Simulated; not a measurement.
# Two self-consistent states of CoTePb2O6

An SCF can end in more than one state. 

All numbers below are computed with an electronic-structure code (DFT, PBEsol, with U_eff = 3.47 eV on Co d, plane waves, PAW).

## 1. The cell

Cell: a = 9.793 Å, b = 5.689 Å, c = 5.780 Å, α = 60.39°, β = 73.31°, γ = 74.57°. First neighbours, in Å of the first eight atoms: Pb1: 11 O at 2.77 to 2.98, 1 Te at 2.96; Pb2: 1 Te at 2.69, 11 O at 2.71 to 2.98; Pb3: 12 O at 2.65 to 2.91; Pb4: 4 O at 2.48 to 2.74, 2 Te at 2.72 to 3.07; Co5: 6 O at 1.83 to 2.24; Co6: 5 O at 1.98 to 2.24, 1 Te at 2.03; Te7: 6 O at 1.80 to 2.06; O8: 1 Te at 1.86, 4 O at 1.90 to 2.13.

Structure file:

```xyz
20
Lattice="-5.6924 0.1256 7.9674 2.9067 -2.8385 3.9821 2.8897 2.9302 4.0589" Properties=species:S:1:pos:R:3 pbc="T T T"
Pb    2.9167    0.0684   10.0677
Pb   -2.7188    0.2312   10.0015
Pb    2.9182    0.0737    6.0851
Pb   -2.9751   -0.1218    5.8848
Co   -2.7806   -2.5805   11.8767
Co   -0.0149    0.0908    8.1135
Te    0.0513    0.1366    4.0879
O     0.0235    0.2009   11.9984
O     1.4795    1.6168    8.0466
O    -1.4187   -1.3665   12.0236
O     1.4362   -1.2124    3.9762
O    -1.2961    1.5981    8.1465
O     1.4374    1.3848    4.1010
O    -1.3494   -1.3949    8.0735
O     1.5225   -1.4842    7.9456
O    -1.3692    1.4774   12.2002
O    -0.0065    0.0175    2.0372
Te   -0.0381    0.0934   10.1406
O     0.1684    0.0840    5.8838
O     0.0987    0.2382   14.0933
```

The states: A, Co5 up, Co6 down (collinear spin); B, Co5 up, Co6 up (collinear spin). Each run reads its own saved solution as saved_state.

## 2. Run from state A

input.yaml

```yaml
crystal:
  lattice:
    - [-5.69238, 0.125648, 7.967448]
    - [2.90668, -2.83848, 3.982073]
    - [2.889717, 2.930204, 4.058948]
  atoms:
    - { symbol: Pb, position: [0.379635, 0.886313, 0.865648] }
    - { symbol: Pb, position: [0.868098, 0.368436, 0.398589] }
    - { symbol: Pb, position: [0.128394, 0.629567, 0.62951] }
    - { symbol: Pb, position: [0.631338, 0.143187, 0.070077] }
    - { symbol: Co, position: [0.994814, 0.972743, 0.018968], spin: 3.0 }
    - { symbol: Co, position: [0.512766, 0.504378, 0.497575], spin: 3.0 }
    - { symbol: Te, position: [0.253111, 0.243386, 0.271522] }
    - { symbol: O, position: [0.754222, 0.738215, 0.751323] }
    - { symbol: O, position: [0.376179, 0.363311, 0.887578] }
    - { symbol: O, position: [0.883654, 0.888279, 0.356244] }
    - { symbol: O, position: [0.126442, 0.59013, 0.152475] }
    - { symbol: O, position: [0.625219, 0.133959, 0.64835] }
    - { symbol: O, position: [0.131355, 0.146461, 0.608834] }
    - { symbol: O, position: [0.628571, 0.645321, 0.122128] }
    - { symbol: O, position: [0.369458, 0.899945, 0.349424] }
    - { symbol: O, position: [0.88734, 0.409189, 0.86253] }
    - { symbol: O, position: [0.128999, 0.127324, 0.123781] }
    - { symbol: Te, position: [0.642594, 0.632194, 0.616741] }
    - { symbol: O, position: [0.356156, 0.37804, 0.379592] }
    - { symbol: O, position: [0.879686, 0.872824, 0.889087] }
kpoints:
  mp_grid: { grid: [2, 4, 4], shift: [0.0, 0.5, 0.0] }
magnetization:
  spin_polarized: true
scf:
  occupations: { method: fermi_dirac }
  lower_state_search: "off"
  max_iter: 200
hamiltonian:
  pseudopotentials: { kind: paw }
  xc: pbesol
  hubbard:
    projectors: all-electron-ortho-atomic
    sites: [{ species: Co, l: d, u_eff: 3.47 }]
basis:
  ecutwfc: 420
  fft_grid_basis: typed
output:
  forces: true
  stress: true
  eigenvalues: true
  bader: true
  populations: true
  elf: true
  write_potential: true
  volumetric_format: npy
  dos:
    e_range: [-12, 8]
    de: 0.05
    projected: { site_lists: { Co: [Co], O: [O], Pb: [Pb], Te: [Te] } }
checkpoint:
  read: saved_state
```

The log of the run, cut to the lines that bear on the results:

```text
Warning: checkpoint.read: basis.xc_grid differs: saved 1, current 2 (points along each axis for each point of the dense box; where the key is left out runs that use forces, runs that use the stress, dielectric runs by a finite field, finite-displacement phonons, runs of [...]
Warning: RAYON_NUM_THREADS=4 ignored (pool sized by the plan → 4); use --threads N
Pb: projections on atomic orbitals take those of the free atom [Xe 4f14] 5d10 6s2 6p2, of charge +0.00 (hamiltonian.pseudopotentials.projection_atoms); the dataset's partial waves leave at most 2.1e-5 of an orbital's norm unspanned inside its sphere
Co: projections on atomic orbitals take those of the free atom [Ne] 3s2 3p6 3d7 4s2, of charge +0.00 (hamiltonian.pseudopotentials.projection_atoms); the dataset's partial waves leave at most 1.4e-6 of an orbital's norm unspanned inside its sphere
Te: projections on atomic orbitals take those of the free atom [Kr] 4d10 5s2 5p4, of charge +0.00 (hamiltonian.pseudopotentials.projection_atoms); the dataset's partial waves leave at most 7.8e-6 of an orbital's norm unspanned inside its sphere
O: projections on atomic orbitals take those of the free atom [He] 2s2 2p4, of charge +0.00 (hamiltonian.pseudopotentials.projection_atoms); the dataset's partial waves leave at most 1.9e-8 of an orbital's norm unspanned inside its sphere
[...]
Pseudopotentials: kind: paw
Pseudopotential: Pb, paw, valence charge 14, recommended cutoff 420 eV (normal), Pb.paw
Pseudopotential: Co, paw, valence charge 17, recommended cutoff 420 eV (normal), Co.paw
Pseudopotential: Te, paw, valence charge 16, recommended cutoff 420 eV (normal), Te.paw
[...]
WARN: the starting moments were not kept: 1 of 2 ended reversed and 1 kept their direction, counting a site from 0.1 of the cell's largest site moment. The largest reversed, site 5 (counted from 0, in the order of the report's site_moments_mub), started with +3.0 μB and closes at -2.0e0 [...]
  P = ⅓ Tr σ = 3.7907 GPa (37.907 kbar)
--- Band table (eV; the first three rows and the last of 32) ---
[...]
Occupation matrices written to <dir>
--- Löwdin populations: 20 sites ---
  site symbol       q [e]    m [muB]
     0     Pb     13.1933    -0.0215
     1     Pb     13.1526    -0.0127
     2     Pb     13.0772     0.0062
     3     Pb     13.2588    -0.0133
     4     Co     15.6431     2.4608
     5     Co     15.9887    -2.1001
     6     Te     13.3370     0.0000
     7      O      6.2221    -0.0736
     8      O      6.8427    -0.0352
     9      O      6.6065     0.0031
    10      O      6.8433     0.0477
    11      O      6.6927     0.0171
    12      O      6.8486     0.0134
    13      O      6.6448     0.0764
    14      O      6.8563    -0.0259
    15      O      6.5509    -0.2307
    16      O      6.8138     0.0046
    17     Te     14.8723    -0.1287
    18      O      6.8582    -0.0188
    19      O      6.5862     0.2714
  spilling = 0.005727 (of n_electrons = 194.000000)
--- Bader charges: 20 sites ---
  site symbol  charge [e]  shift [e]    m [muB]
     0     Pb      1.2862     0.0000    -0.0196
     1     Pb      1.3018     0.0001    -0.0132
     2     Pb      1.4020     0.0000     0.0048
     3     Pb      1.1876     0.0001    -0.0109
     4     Co      1.4839     0.0006     2.5233
     5     Co      1.0037     0.0044    -2.1313
     6     Te      3.1978     0.0232    -0.0006
     7      O     -0.4009     0.0051    -0.0774
     8      O     -1.1767     0.0010    -0.0341
     9      O     -0.8312     0.0017    -0.0151
    10      O     -1.1870     0.0028     0.0399
    11      O     -0.9410     0.0000     0.0261
    12      O     -1.2154     0.0044     0.0131
    13      O     -0.8596     0.0001     0.0798
    14      O     -1.2107     0.0037    -0.0278
    15      O     -0.7514     0.0008    -0.2186
    16      O     -1.1336     0.0011     0.0047
    17     Te      0.9070     0.0073    -0.1140
    18      O     -1.2258     0.0061    -0.0176
    19      O     -0.8367     0.0015     0.2335
  estimated error of the sums over rays = 5.7e-4 e
```

It took 2.8 min on 4 threads of an Arm CPU, shared host; peak memory 1.6 GiB.

## 3. State A: levels and charges

States per cell by energy window, from dos.tsv and pdos.tsv (tetrahedra; eV from the Fermi level):

```
from    to  total     up  down  Co d    O p  Pb s  Pb p  Te p
-8.0  -7.0   4.76   2.45  2.31  0.22   1.30  2.53  0.08  0.33
-7.0  -6.0   8.73   4.46  4.28  1.52   4.76  0.53  0.19  1.11
-6.0  -5.0   8.44   4.58  3.84  3.20   3.72  0.49  0.30  0.40
-5.0  -4.0   8.46   4.12  4.34  3.02   3.90  0.24  0.59  0.27
-4.0  -3.0  11.35   5.46  5.91  2.02   7.24  0.26  1.06  0.23
-3.0  -2.0  14.62   7.18  7.45  1.74  10.76  0.36  0.91  0.30
-2.0  -1.0  19.65  10.14  9.50  1.60  15.98  0.59  0.63  0.29
-1.0   0.0  10.78   5.12  5.66  0.90   8.26  0.41  0.29  0.62
 0.0   1.0   5.80   2.96  2.84  1.26   3.23  0.20  0.26  0.55
 1.0   2.0   4.94   2.73  2.21  2.57   1.74  0.04  0.13  0.14
 2.0   3.0   3.20   1.19  2.01  0.89   1.02  0.02  0.72  0.13
 3.0   4.0   5.67   2.71  2.96  0.23   1.29  0.07  2.92  0.30
 4.0   5.0   8.32   4.29  4.03  0.18   1.63  0.05  5.30  0.42
```

By element, from the tables in the log (a charge is positive for electrons lost):

```
element  atoms  Bader charge (e)  Bader volume (Å³)  Löwdin charge (e)  Bader moment, size (μB)
     Pb      4    +1.19 to +1.40       19.7 to 20.1     +0.74 to +0.92             0.00 to 0.02
     Co      2    +1.00 to +1.48         8.6 to 8.9     +1.01 to +1.36             2.13 to 2.52
     Te      2    +0.91 to +3.20        8.7 to 17.1     +1.13 to +2.66             0.00 to 0.11
      O     12    -1.23 to -0.40        8.0 to 12.6     -0.86 to -0.22             0.00 to 0.23
```

The Löwdin projection spills 0.6 % of the electrons and depends on the orbitals chosen; where it disagrees with Bader's partition, neither is an observable.

Eigenvalues of the corrected shells' occupation matrices:

```
atom  shell  spin               eigenvalues
 Co5      d    up  0.85 0.95 0.99 1.00 1.00
 Co5      d  down  0.20 0.21 0.43 0.50 0.98
 Co6      d    up  0.14 0.31 0.36 0.94 0.94
 Co6      d  down  0.91 0.93 0.98 0.98 1.00
```

The main site moments: Co5 up, Co6 down.

## 4. Run from state B

input.yaml is that of step 2.

The log of the run, cut to the lines that bear on the results:

```text
Warning: checkpoint.read: basis.xc_grid differs: saved 1, current 2 (points along each axis for each point of the dense box; where the key is left out runs that use forces, runs that use the stress, dielectric runs by a finite field, finite-displacement phonons, runs of [...]
Warning: RAYON_NUM_THREADS=4 ignored (pool sized by the plan → 4); use --threads N
Pb: projections on atomic orbitals take those of the free atom [Xe 4f14] 5d10 6s2 6p2, of charge +0.00 (hamiltonian.pseudopotentials.projection_atoms); the dataset's partial waves leave at most 2.1e-5 of an orbital's norm unspanned inside its sphere
Co: projections on atomic orbitals take those of the free atom [Ne] 3s2 3p6 3d7 4s2, of charge +0.00 (hamiltonian.pseudopotentials.projection_atoms); the dataset's partial waves leave at most 1.4e-6 of an orbital's norm unspanned inside its sphere
[...]
    16      O      6.8133     0.0468
    17     Te     14.8554     0.1465
    18      O      6.8591     0.0343
    19      O      6.5776     0.1425
  spilling = 0.005737 (of n_electrons = 194.000000)
--- Bader charges: 20 sites ---
  site symbol  charge [e]  shift [e]    m [muB]
     0     Pb      1.2881     0.0000     0.0278
     1     Pb      1.3038     0.0001     0.0394
     2     Pb      1.4009     0.0000     0.0011
     3     Pb      1.1880     0.0001     0.0212
     4     Co      1.4670     0.0006     2.4404
     5     Co      1.0052     0.0043     2.1441
     6     Te      3.1978     0.0232     0.0318
     7      O     -0.4068     0.0051    -0.1671
     8      O     -1.1770     0.0011     0.0464
     9      O     -0.8322     0.0017     0.1150
    10      O     -1.1857     0.0028     0.0625
    11      O     -0.9513     0.0000     0.0714
    12      O     -1.2142     0.0044     0.0233
    13      O     -0.8608     0.0001    -0.0540
    14      O     -1.2103     0.0037     0.0348
    15      O     -0.7522     0.0008    -0.0239
    16      O     -1.1335     0.0011     0.0457
    17     Te      0.9253     0.0073     0.1362
    18      O     -1.2274     0.0062     0.0329
    19      O     -0.8247     0.0015     0.1213
  estimated error of the sums over rays = 5.6e-4 e
```

Wall time 2.3 min (4 threads of an Arm CPU, shared host); peak memory 1.6 GiB.

## 5. State B: levels and charges

States per cell by energy window, from dos.tsv and pdos.tsv (tetrahedra; eV from the Fermi level):

```
from    to  total     up  down  Co d    O p  Pb s  Pb p  Te p
-8.0  -7.0   4.75   2.33  2.42  0.19   1.27  2.58  0.08  0.33
-7.0  -6.0   7.67   4.50  3.19  1.02   4.31  0.53  0.17  1.06
-6.0  -5.0   9.32   6.29  3.03  3.53   4.20  0.48  0.28  0.47
-5.0  -4.0   7.66   4.78  2.88  2.80   3.40  0.27  0.59  0.24
-4.0  -3.0  11.88   5.37  6.52  2.25   7.47  0.24  1.07  0.26
-3.0  -2.0  14.03   6.46  7.57  1.82  10.11  0.35  0.90  0.30
-2.0  -1.0  19.30  10.22  9.07  1.51  15.72  0.58  0.66  0.28
-1.0   0.0  12.14   5.97  6.17  1.10   9.43  0.43  0.30  0.56
 0.0   1.0   5.12   2.07  3.04  1.09   2.69  0.20  0.26  0.59
 1.0   2.0   5.00   1.36  3.63  2.35   2.02  0.05  0.13  0.15
 2.0   3.0   3.79   1.03  2.76  1.28   1.26  0.02  0.65  0.13
 3.0   4.0   5.67   3.04  2.64  0.21   1.30  0.07  2.92  0.29
 4.0   5.0   8.11   3.92  4.19  0.19   1.59  0.05  5.14  0.41
```

Gathered by element (positive charge: electrons given up):

```
element  atoms  Bader charge (e)  Bader volume (Å³)  Löwdin charge (e)  Bader moment, size (μB)
     Pb      4    +1.19 to +1.40       19.7 to 20.1     +0.74 to +0.92             0.00 to 0.04
     Co      2    +1.01 to +1.47         8.6 to 8.9     +1.01 to +1.34             2.14 to 2.44
     Te      2    +0.93 to +3.20        8.7 to 17.1     +1.14 to +2.66             0.03 to 0.14
      O     12    -1.23 to -0.41        8.0 to 12.6     -0.86 to -0.23             0.02 to 0.17
```

Löwdin charges rest on a small set of atomic orbitals that misses 0.6 % of the electrons, so they need not add up to the cell's charge and can differ from Bader's even in sign.

Eigenvalues of the corrected shells' occupation matrices:

```
atom  shell  spin               eigenvalues
 Co5      d    up  0.82 0.95 1.00 1.00 1.00
 Co5      d  down  0.17 0.19 0.41 0.63 0.97
 Co6      d    up  0.91 0.93 0.98 0.98 1.00
 Co6      d  down  0.14 0.30 0.37 0.93 0.94
```

The main site moments: Co5 up, Co6 up.

## 6. Results

```
state  free energy (meV/atom)  largest site moment (μB)  size of the net moment (μB/cell)  gap (eV)  pressure (GPa)  largest force (eV/Å)  SCF cycles
    A                     0.0                      2.52                              0.25     metal             3.8                 10.47          22
    B                     3.6                      2.44                              5.15     metal             3.7                 10.35          14
```

**Reading.** State A lies lowest, 3.6 meV per atom under state B. Every run converged, so convergence alone does not show that a state is the lowest.

Limits of this run: the k mesh is coarse if the cell is a metal; atoms or cell far from equilibrium.
